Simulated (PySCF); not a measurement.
# What single edits do to a PySCF run on LiSc⁺

A base run and a few variants of its settings.

Method: method and basis as typed in the scripts; program: PySCF 2.14.0.

5 further runs of the same task are left out: 5 that didn't finish.

### Step 1. The starting structure

LiSc⁺: 2 atoms, charge 1, spin multiplicity 2.

Bond lengths: Li1–Sc2 2.435 Å.

### Step 2. The base run

input.py reads:

```python
from pyscf import gto, dft
from pyscf.geomopt.geometric_solver import optimize

mol = gto.M(
    atom='Li 0 0 0; Sc 0 0 2.435',
    basis='def2-svpd',
    charge=1,
    spin=1,
    symmetry=True,
    verbose=3,
)
mf = dft.ROKS(mol, xc='wb97')
mf = mf.density_fit(auxbasis='def2-universal-jkfit')
mf.kernel()
g = mf.nuc_grad_method()
g.grid_response = True
mol_eq = optimize(g.as_scanner(), maxsteps=30)
print('optimised geometry (angstrom)')
print(mol_eq.tostring('raw'))
print('orbital energies (hartree):', mf.mo_energy[..., max(0, mol.nelec[1]-3):mol.nelec[0]+3].round(4))
```

Command:

```bash
OMP_NUM_THREADS=1 python input.py
```

What it wrote:

```text
converged SCF energy = -767.808708121222
input.py

Current date and time:

#|     Arguments passed to driver run_optimizer():      |#
logIni                    <dir>
maxiter                   30
----------------------------------------------------------
Custom engine selected.
Bonds will be generated from interatomic distances less than 1.20 times sum of covalent radii
6 internal coordinates being used (instead of 6 Cartesians)
Internal coordinate system (atoms numbered from 1):
Distance 1-2
Translation-X 1-2
Translation-Y 1-2
Translation-Z 1-2
Rotation-A 1-2
Rotation-B 1-2
Rotation-C 1-2
> ===== Optimization Info: ====
> Job type: Energy minimization
> Maximum number of optimization cycles: 30
> Initial / maximum trust radius (Angstrom): 0.100 / 0.300
> Convergence Criteria:
> Will converge when all 5 criteria are reached:
>  |Delta-E| < 1.00e-06
>  RMS-Grad  < 3.00e-04
>  Max-Grad  < 4.50e-04
>  RMS-Disp  < 1.20e-03
>  Max-Disp  < 1.80e-03
> === End Optimization Info ===

Geometry optimization cycle 1
Cartesian coordinates (Angstrom)
 Atom        New coordinates             dX        dY        dZ
  Li   0.000000   0.000000   0.000000    0.000000  0.000000  0.000000
  Sc   0.000000   0.000000   2.435000    0.000000  0.000000  0.000000

WARN: Mole.unit (angstrom) is changed to Bohr

converged SCF energy = -767.80870812123
--------------- DFSymAdaptedROKS_Scanner gradients ---------------
         x                y                z
0 Li     0.0000000000     0.0000000000     0.0472235400
1 Sc     0.0000000000     0.0000000000    -0.0472235337
----------------------------------------------
cycle 1: E = -767.808708121  dE = -767.809  norm(grad) = 0.0667842
Step    0 : Gradient = 4.722e-02/4.722e-02 (rms/max) Energy = -767.8087081212
Hessian Eigenvalues: 5.00000e-02 5.00000e-02 5.00000e-02 ... 5.00000e-02 5.00000e-02 5.93766e-02

Geometry optimization cycle 2
Cartesian coordinates (Angstrom)
 Atom        New coordinates             dX        dY        dZ
  Li   0.000000   0.000000  -0.100000    0.000000  0.000000 -0.100000
  Sc   0.000000   0.000000   2.535000    0.000000  0.000000  0.100000
converged SCF energy = -767.822229428922
--------------- DFSymAdaptedROKS_Scanner gradients ---------------
         x                y                z
0 Li     0.0000000000     0.0000000000     0.0257867950
1 Sc     0.0000000000     0.0000000000    -0.0257867959
----------------------------------------------
cycle 2: E = -767.822229429  dE = -0.0135213  norm(grad) = 0.036468
Step    1 : Displace = 1.000e-01/1.000e-01 (rms/max) Trust = 1.000e-01 (=) Grad = 2.579e-02/2.579e-02 (rms/max) E (change) = -767.8222294289 (-1.352e-02) Quality = 0.994
Hessian Eigenvalues: 5.00000e-02 5.00000e-02 5.00000e-02 ... 5.00000e-02 5.00000e-02 5.67192e-02

Geometry optimization cycle 3
Cartesian coordinates (Angstrom)
 Atom        New coordinates             dX        dY        dZ
  Li   0.000000   0.000000  -0.220292    0.000000  0.000000 -0.120292
  Sc   0.000000   0.000000   2.655293    0.000000  0.000000  0.120293
converged SCF energy = -767.829956371755
--------------- DFSymAdaptedROKS_Scanner gradients ---------------
         x                y                z
0 Li     0.0000000000     0.0000000000     0.0096402454
1 Sc     0.0000000000     0.0000000000    -0.0096402448
----------------------------------------------
cycle 3: E = -767.829956372  dE = -0.00772694  norm(grad) = 0.0136334
Step    2 : Displace = 1.203e-01/1.203e-01 (rms/max) Trust = 1.414e-01 (+) Grad = 9.640e-03/9.640e-03 (rms/max) E (change) = -767.8299563718 (-7.727e-03) Quality = 1.318
Hessian Eigenvalues: 3.55150e-02 5.00000e-02 5.00000e-02 ... 5.00000e-02 5.00000e-02 5.00000e-02

Geometry optimization cycle 4
Cartesian coordinates (Angstrom)
 Atom        New coordinates             dX        dY        dZ
  Li   0.000000   0.000000  -0.292113    0.000000  0.000000 -0.071820
  Sc   0.000000   0.000000   2.727113    0.000000  0.000000  0.071820
converged SCF energy = -767.831686721013
--------------- DFSymAdaptedROKS_Scanner gradients ---------------
         x                y                z
0 Li     0.0000000000     0.0000000000     0.0034505185
1 Sc     0.0000000000     0.0000000000    -0.0034505210
----------------------------------------------
cycle 4: E = -767.831686721  dE = -0.00173035  norm(grad) = 0.00487977
Step    3 : Displace = 7.182e-02/7.182e-02 (rms/max) Trust = 2.000e-01 (+) Grad = 3.451e-03/3.451e-03 (rms/max) E (change) = -767.8316867210 (-1.730e-03) Quality = 1.323
Hessian Eigenvalues: 2.28032e-02 5.00000e-02 5.00000e-02 ... 5.00000e-02 5.00000e-02 5.00000e-02

Geometry optimization cycle 5
Cartesian coordinates (Angstrom)
 Atom        New coordinates             dX        dY        dZ
  Li   0.000000   0.000000  -0.332150    0.000000  0.000000 -0.040037
  Sc   0.000000   0.000000   2.767150    0.000000  0.000000  0.040037
converged SCF energy = -767.832002248505
--------------- DFSymAdaptedROKS_Scanner gradients ---------------
         x                y                z
0 Li     0.0000000000     0.0000000000     0.0007957632
1 Sc     0.0000000000     0.0000000000    -0.0007957712
----------------------------------------------
cycle 5: E = -767.832002249  dE = -0.000315527  norm(grad) = 0.00112538
Step    4 : Displace = 4.004e-02/4.004e-02 (rms/max) Trust = 2.828e-01 (+) Grad = 7.958e-04/7.958e-04 (rms/max) E (change) = -767.8320022485 (-3.155e-04) Quality = 1.209
Hessian Eigenvalues: 1.75443e-02 5.00000e-02 5.00000e-02 ... 5.00000e-02 5.00000e-02 5.00000e-02

Geometry optimization cycle 6
Cartesian coordinates (Angstrom)
 Atom        New coordinates             dX        dY        dZ
  Li   0.000000   0.000000  -0.344151    0.000000  0.000000 -0.012001
  Sc   0.000000   0.000000   2.779151    0.000000  0.000000  0.012001
converged SCF energy = -767.832022235004
--------------- DFSymAdaptedROKS_Scanner gradients ---------------
         x                y                z
0 Li     0.0000000000     0.0000000000     0.0000931331
1 Sc     0.0000000000     0.0000000000    -0.0000931338
----------------------------------------------
cycle 6: E = -767.832022235  dE = -1.99865e-05  norm(grad) = 0.000131711
Step    5 : Displace = 1.200e-02/1.200e-02 (rms/max) Trust = 3.000e-01 (+) Grad = 9.313e-05/9.313e-05 (rms/max) E (change) = -767.8320222350 (-1.999e-05) Quality = 1.107
Hessian Eigenvalues: 1.54910e-02 5.00000e-02 5.00000e-02 ... 5.00000e-02 5.00000e-02 5.00000e-02

Geometry optimization cycle 7
Cartesian coordinates (Angstrom)
 Atom        New coordinates             dX        dY        dZ
  Li   0.000000   0.000000  -0.345741    0.000000  0.000000 -0.001591
  Sc   0.000000   0.000000   2.780742    0.000000  0.000000  0.001591
converged SCF energy = -767.832022525006
--------------- DFSymAdaptedROKS_Scanner gradients ---------------
         x                y                z
0 Li     0.0000000000     0.0000000000     0.0000033828
1 Sc     0.0000000000     0.0000000000    -0.0000033812
----------------------------------------------
cycle 7: E = -767.832022525  dE = -2.90001e-07  norm(grad) = 4.78292e-06
Step    6 : Displace = 1.591e-03/1.591e-03 (rms/max) Trust = 3.000e-01 (=) Grad = 3.382e-06/3.383e-06 (rms/max) E (change) = -767.8320225250 (-2.900e-07) Quality = 1.036
Hessian Eigenvalues: 1.49284e-02 5.00000e-02 5.00000e-02 ... 5.00000e-02 5.00000e-02 5.00000e-02

Geometry optimization cycle 8
Cartesian coordinates (Angstrom)
 Atom        New coordinates             dX        dY        dZ
  Li   0.000000   0.000000  -0.345801    0.000000  0.000000 -0.000060
  Sc   0.000000   0.000000   2.780802    0.000000  0.000000  0.000060
converged SCF energy = -767.832022525409
--------------- DFSymAdaptedROKS_Scanner gradients ---------------
         x                y                z
0 Li     0.0000000000     0.0000000000     0.0000000584
1 Sc     0.0000000000     0.0000000000    -0.0000000598
----------------------------------------------
cycle 8: E = -767.832022525  dE = -4.03134e-10  norm(grad) = 8.35895e-08
Step    7 : Displace = 5.994e-05/5.994e-05 (rms/max) Trust = 3.000e-01 (=) Grad = 5.911e-08/5.982e-08 (rms/max) E (change) = -767.8320225254 (-4.031e-10) Quality = 1.052
Hessian Eigenvalues: 1.49284e-02 5.00000e-02 5.00000e-02 ... 5.00000e-02 5.00000e-02 5.00000e-02
Converged! =D

    #| If this code has benefited your research, please support us by citing: |#
    #| Wang, L.-P.; Song, C.C. (2016) "Geometry optimization made simple with |#
    #| translation and rotation coordinates", J. Chem, Phys. 144, 214108.     |#
    #|                                     |#
optimised geometry (angstrom)
Li          0.00000000        0.00000000       -0.34580121
Sc          0.00000000        0.00000000        2.78080168
orbital energies (hartree): [-1.6383 -1.6133 -0.4395 -0.3049 -0.1601 -0.1601 -0.1526]
```

Run time: 34 s. Hardware: 1 thread of Arm Neoverse N1, shared host; peak memory 0.29 GiB.

In short: at the starting geometry E(SCF) = -767.808708 Eh, optimised bond 3.127 Å in 8 steps; the optimisation lowers the energy by 0.634 eV.

No search for the lowest state was made; open d or f shells can end in a higher solution.

Relaxation path:

| step | energy from step 1 (hartree) |
| --- | --- |
| 1 | 0.000000 |
| 2 | -0.013521 |
| 3 | -0.021248 |
| 4 | -0.022979 |
| 5 | -0.023294 |
| 6 | -0.023314 |
| 7 | -0.023314 |
| 8 | -0.023314 |

The bond:

| bond | before (Å) | after (Å) | change (Å) |
| --- | --- | --- | --- |
| Li1–Sc2 | 2.435 | 3.127 | +0.692 |

### Step 3. Bond 1.948 Å

Run 1 changes bond length: 2.435 Å → 1.948 Å.

Changes to input.py since step 2:

```diff
@@ -4,3 +4,3 @@
 mol = gto.M(
-    atom='Li 0 0 0; Sc 0 0 2.435',
+    atom='Li 0 0 0; Sc 0 0 1.948',
     basis='def2-svpd',
```

Command:

```bash
OMP_NUM_THREADS=1 python input.py
```

What it wrote:

```text
converged SCF energy = -767.725751153094
input.py

Current date and time:

#|     Arguments passed to driver run_optimizer():      |#
logIni                    <dir>
maxiter                   30
----------------------------------------------------------
Custom engine selected.
Bonds will be generated from interatomic distances less than 1.20 times sum of covalent radii
6 internal coordinates being used (instead of 6 Cartesians)
Internal coordinate system (atoms numbered from 1):
Distance 1-2
Translation-X 1-2
Translation-Y 1-2
Translation-Z 1-2
Rotation-A 1-2
Rotation-B 1-2
Rotation-C 1-2
> ===== Optimization Info: ====
> Job type: Energy minimization
> Maximum number of optimization cycles: 30
> Initial / maximum trust radius (Angstrom): 0.100 / 0.300
> Convergence Criteria:
> Will converge when all 5 criteria are reached:
>  |Delta-E| < 1.00e-06
>  RMS-Grad  < 3.00e-04
>  Max-Grad  < 4.50e-04
>  RMS-Disp  < 1.20e-03
>  Max-Disp  < 1.80e-03
> === End Optimization Info ===

Geometry optimization cycle 1
Cartesian coordinates (Angstrom)
 Atom        New coordinates             dX        dY        dZ
  Li   0.000000   0.000000   0.000000    0.000000  0.000000  0.000000
  Sc   0.000000   0.000000   1.948000    0.000000  0.000000  0.000000

WARN: Mole.unit (angstrom) is changed to Bohr

converged SCF energy = -767.725751153098
--------------- DFSymAdaptedROKS_Scanner gradients ---------------
         x                y                z
0 Li     0.0000000000     0.0000000000     0.1455107618
1 Sc     0.0000000000     0.0000000000    -0.1455107531
----------------------------------------------
cycle 1: E = -767.725751153  dE = -767.726  norm(grad) = 0.205783
Step    0 : Gradient = 1.455e-01/1.455e-01 (rms/max) Energy = -767.7257511531
Hessian Eigenvalues: 5.00000e-02 5.00000e-02 5.00000e-02 ... 5.00000e-02 5.00000e-02 1.72258e-01

Geometry optimization cycle 2
Cartesian coordinates (Angstrom)
 Atom        New coordinates             dX        dY        dZ
  Li   0.000000   0.000000  -0.100000    0.000000  0.000000 -0.100000
  Sc   0.000000   0.000000   2.048000    0.000000  0.000000  0.100000
converged SCF energy = -767.770931715657
--------------- DFSymAdaptedROKS_Scanner gradients ---------------
         x                y                z
0 Li     0.0000000000     0.0000000000     0.0960030946
1 Sc     0.0000000000     0.0000000000    -0.0960030952
----------------------------------------------
cycle 2: E = -767.770931716  dE = -0.0451806  norm(grad) = 0.135769
Step    1 : Displace = 1.000e-01/1.000e-01 (rms/max) Trust = 1.000e-01 (=) Grad = 9.600e-02/9.600e-02 (rms/max) E (change) = -767.7709317157 (-4.518e-02) Quality = 1.058
Hessian Eigenvalues: 5.00000e-02 5.00000e-02 5.00000e-02 ... 5.00000e-02 5.00000e-02 1.30992e-01

Geometry optimization cycle 3
Cartesian coordinates (Angstrom)
 Atom        New coordinates             dX        dY        dZ
  Li   0.000000   0.000000  -0.241421    0.000000  0.000000 -0.141421
  Sc   0.000000   0.000000   2.189421    0.000000  0.000000  0.141421
converged SCF energy = -767.808334994086
--------------- DFSymAdaptedROKS_Scanner gradients ---------------
         x                y                z
0 Li     0.0000000000     0.0000000000     0.0477672855
1 Sc     0.0000000000     0.0000000000    -0.0477672755
----------------------------------------------
cycle 3: E = -767.808334994  dE = -0.0374033  norm(grad) = 0.0675531
Step    2 : Displace = 1.414e-01/1.414e-01 (rms/max) Trust = 1.414e-01 (+) Grad = 4.777e-02/4.777e-02 (rms/max) E (change) = -767.8083349941 (-3.740e-02) Quality = 1.147
Hessian Eigenvalues: 5.00000e-02 5.00000e-02 5.00000e-02 ... 5.00000e-02 5.00000e-02 9.02455e-02

Geometry optimization cycle 4
Cartesian coordinates (Angstrom)
 Atom        New coordinates             dX        dY        dZ
  Li  -0.000000   0.000000  -0.381469   -0.000000  0.000000 -0.140048
  Sc  -0.000000   0.000000   2.329469   -0.000000  0.000000  0.140048
converged SCF energy = -767.825483734627
--------------- DFSymAdaptedROKS_Scanner gradients ---------------
         x                y                z
0 Li     0.0000000000     0.0000000000     0.0197278823
1 Sc     0.0000000000     0.0000000000    -0.0197278751
----------------------------------------------
cycle 4: E = -767.825483735  dE = -0.0171487  norm(grad) = 0.0278994
Step    3 : Displace = 1.400e-01/1.400e-01 (rms/max) Trust = 2.000e-01 (+) Grad = 1.973e-02/1.973e-02 (rms/max) E (change) = -767.8254837346 (-1.715e-02) Quality = 1.357
Hessian Eigenvalues: 5.00000e-02 5.00000e-02 5.00000e-02 ... 5.00000e-02 5.00000e-02 5.29741e-02

Geometry optimization cycle 5
Cartesian coordinates (Angstrom)
 Atom        New coordinates             dX        dY        dZ
  Li  -0.000000   0.000000  -0.480004   -0.000000  0.000000 -0.098534
  Sc  -0.000000   0.000000   2.428003   -0.000000  0.000000  0.098534
converged SCF energy = -767.830498134721
--------------- DFSymAdaptedROKS_Scanner gradients ---------------
         x                y                z
0 Li     0.0000000000     0.0000000000     0.0080636308
1 Sc     0.0000000000     0.0000000000    -0.0080636306
----------------------------------------------
cycle 5: E = -767.830498135  dE = -0.0050144  norm(grad) = 0.0114037
Step    4 : Displace = 9.853e-02/9.853e-02 (rms/max) Trust = 2.828e-01 (+) Grad = 8.064e-03/8.064e-03 (rms/max) E (change) = -767.8304981347 (-5.014e-03) Quality = 1.365
Hessian Eigenvalues: 3.13213e-02 5.00000e-02 5.00000e-02 ... 5.00000e-02 5.00000e-02 5.00000e-02

Geometry optimization cycle 6
Cartesian coordinates (Angstrom)
 Atom        New coordinates             dX        dY        dZ
  Li  -0.000000   0.000000  -0.548122   -0.000000  0.000000 -0.068118
  Sc  -0.000000   0.000000   2.496121   -0.000000  0.000000  0.068118
converged SCF energy = -767.831828895787
--------------- DFSymAdaptedROKS_Scanner gradients ---------------
         x                y                z
0 Li     0.0000000000     0.0000000000     0.0025722381
1 Sc     0.0000000000     0.0000000000    -0.0025722570
----------------------------------------------
cycle 6: E = -767.831828896  dE = -0.00133076  norm(grad) = 0.00363771
Step    5 : Displace = 6.812e-02/6.812e-02 (rms/max) Trust = 3.000e-01 (+) Grad = 2.572e-03/2.572e-03 (rms/max) E (change) = -767.8318288958 (-1.331e-03) Quality = 1.282
Hessian Eigenvalues: 2.13300e-02 5.00000e-02 5.00000e-02 ... 5.00000e-02 5.00000e-02 5.00000e-02

Geometry optimization cycle 7
Cartesian coordinates (Angstrom)
 Atom        New coordinates             dX        dY        dZ
  Li  -0.000000   0.000000  -0.580029   -0.000000  0.000000 -0.031907
  Sc  -0.000000   0.000000   2.528029   -0.000000  0.000000  0.031908
converged SCF energy = -767.83201324513
--------------- DFSymAdaptedROKS_Scanner gradients ---------------
         x                y                z
0 Li     0.0000000000     0.0000000000     0.0005340201
1 Sc     0.0000000000     0.0000000000    -0.0005340246
----------------------------------------------
cycle 7: E = -767.832013245  dE = -0.000184349  norm(grad) = 0.000755222
Step    6 : Displace = 3.191e-02/3.191e-02 (rms/max) Trust = 3.000e-01 (=) Grad = 5.340e-04/5.340e-04 (rms/max) E (change) = -767.8320132451 (-1.843e-04) Quality = 1.189
Hessian Eigenvalues: 1.69017e-02 5.00000e-02 5.00000e-02 ... 5.00000e-02 5.00000e-02 5.00000e-02

Geometry optimization cycle 8
Cartesian coordinates (Angstrom)
 Atom        New coordinates             dX        dY        dZ
  Li  -0.000000   0.000000  -0.588389   -0.000000  0.000000 -0.008360
  Sc  -0.000000   0.000000   2.536389   -0.000000  0.000000  0.008360
converged SCF energy = -767.832022436591
--------------- DFSymAdaptedROKS_Scanner gradients ---------------
         x                y                z
0 Li     0.0000000000     0.0000000000     0.0000514358
1 Sc     0.0000000000     0.0000000000    -0.0000514352
----------------------------------------------
cycle 8: E = -767.832022437  dE = -9.19146e-06  norm(grad) = 7.27408e-05
Step    7 : Displace = 8.360e-03/8.360e-03 (rms/max) Trust = 3.000e-01 (=) Grad = 5.144e-05/5.144e-05 (rms/max) E (change) = -767.8320224366 (-9.191e-06) Quality = 1.089
Hessian Eigenvalues: 1.52738e-02 5.00000e-02 5.00000e-02 ... 5.00000e-02 5.00000e-02 5.00000e-02

Geometry optimization cycle 9
Cartesian coordinates (Angstrom)
 Atom        New coordinates             dX        dY        dZ
  Li  -0.000000   0.000000  -0.589280   -0.000000  0.000000 -0.000891
  Sc  -0.000000   0.000000   2.537280   -0.000000  0.000000  0.000891
converged SCF energy = -767.832022525342
--------------- DFSymAdaptedROKS_Scanner gradients ---------------
         x                y                z
0 Li     0.0000000000     0.0000000000     0.0000011779
1 Sc     0.0000000000     0.0000000000    -0.0000011876
----------------------------------------------
cycle 9: E = -767.832022525  dE = -8.87511e-08  norm(grad) = 1.67268e-06
Step    8 : Displace = 8.910e-04/8.910e-04 (rms/max) Trust = 3.000e-01 (=) Grad = 1.183e-06/1.188e-06 (rms/max) E (change) = -767.8320225253 (-8.875e-08) Quality = 1.025
Hessian Eigenvalues: 1.52738e-02 5.00000e-02 5.00000e-02 ... 5.00000e-02 5.00000e-02 5.00000e-02
Converged! =D

    #| If this code has benefited your research, please support us by citing: |#
    #| Wang, L.-P.; Song, C.C. (2016) "Geometry optimization made simple with |#
    #| translation and rotation coordinates", J. Chem, Phys. 144, 214108.     |#
    #|                                     |#
optimised geometry (angstrom)
Li          0.00000000        0.00000000       -0.58927965
Sc          0.00000000        0.00000000        2.53727965
orbital energies (hartree): [-1.6622 -1.6466 -0.4496 -0.3358 -0.2011 -0.2011 -0.1738]
```

Wall time 39 s (1 thread of Arm Neoverse N1, shared host).

Result: at the starting geometry E(SCF) = -767.725751 Eh (+2.2574 eV from the base), optimised bond 3.127 Å in 9 steps; the optimisation lowers the energy by 2.892 eV.

Step by step:

| step | energy from step 1 (hartree) |
| --- | --- |
| 1 | 0.000000 |
| 2 | -0.045181 |
| 3 | -0.082584 |
| 4 | -0.099733 |
| 5 | -0.104747 |
| 6 | -0.106078 |
| 7 | -0.106262 |
| 8 | -0.106271 |
| 9 | -0.106271 |

The bond:

| bond | before (Å) | after (Å) | change (Å) |
| --- | --- | --- | --- |
| Li1–Sc2 | 1.948 | 3.127 | +1.179 |

(Part 1 of 2 ends here.)
